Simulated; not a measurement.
## C2H2BBr, SMILES BrB1C=C1: vertical energies of changing the electron count, step by step

Computed with an electronic-structure code through its Python package.

Notebook, run cell by cell (the value of a cell's last expression is shown):

**Cell 1**
```python
import dft
```

**Cell 2**
```python
def total_energy(molecule, charge=0, unpaired=0):
    calc = molecule.calculation().basis(gaussian='def2-SVPD').correlation('mp2').accuracy('medium')
    if charge:
        calc = calc.charge(charge)
    if unpaired:
        calc = calc.spin('collinear', total=unpaired)
    report = calc.run().report
    if report['published_state_doubts']:
        print('  doubts:', report['published_state_doubts'])
    return report['free_energy_ev']
```

**Cell 3**
```python
GEOMETRY = '''
Br   -1.27650   -2.32400    0.74230
B    -0.36320   -0.61610    0.19170
C     0.85920    0.17370   -0.03160
C    -0.26620    0.80430   -0.30860
H     1.97630    0.21600    0.00530
H    -0.88750    1.68210   -0.64530
'''
```

**Cell 4**
```python
molecule = dft.Crystal.molecule()
for line in GEOMETRY.strip().splitlines():
    symbol, *xyz = line.split()
    molecule = molecule.atom(symbol, [float(v) for v in xyz])
```

**Cell 5**
```python
parent = total_energy(molecule, 0, 0)
cation = total_energy(molecule, 1, 1)
print(f'E(N)   = {parent:.5f} eV')
print(f'E(N-1) = {cation:.5f} eV  (1 unpaired)')
print(f'vertical ionisation energy {cation - parent:.3f} eV')
anion = total_energy(molecule, -1, 1)
print(f'E(N+1) = {anion:.5f} eV  (1 unpaired)')
print(f'vertical electron affinity {parent - anion:.3f} eV' + ('' if anion < parent else ' (unbound in this basis)'))
print(f'fundamental gap IP - EA = {cation + anion - 2 * parent:.3f} eV')
```
Output:
```text
E(N)   = -72767.52290 eV
E(N-1) = -72757.83209 eV  (1 unpaired)
vertical ionisation energy 9.691 eV
E(N+1) = -72766.27937 eV  (1 unpaired)
vertical electron affinity -1.244 eV (unbound in this basis)
fundamental gap IP - EA = 10.934 eV
```

At this unrelaxed geometry removing an electron costs 9.69 eV and an added one is unbound in this basis (by 1.24 eV).

Reading the output:
- These settings explore the input space; basis and method may be short of convergence.
- The geometry is a force-field or estimated start, not a minimum of this method, and the basis set is short of its limit. All parts are taken at fixed geometry, without zero-point energy. At an unrelaxed start these energies can be a whole eV from those at the minimum, and a small affinity can change sign.
- A negative electron affinity means that the anion is unbound here; its size hangs on the basis and tends to about zero as the basis grows, and so does its part in any gap built on it.
- Run time: 47 s on 1 thread of Arm Neoverse V1, on a shared host, peak memory 0.47 GiB.
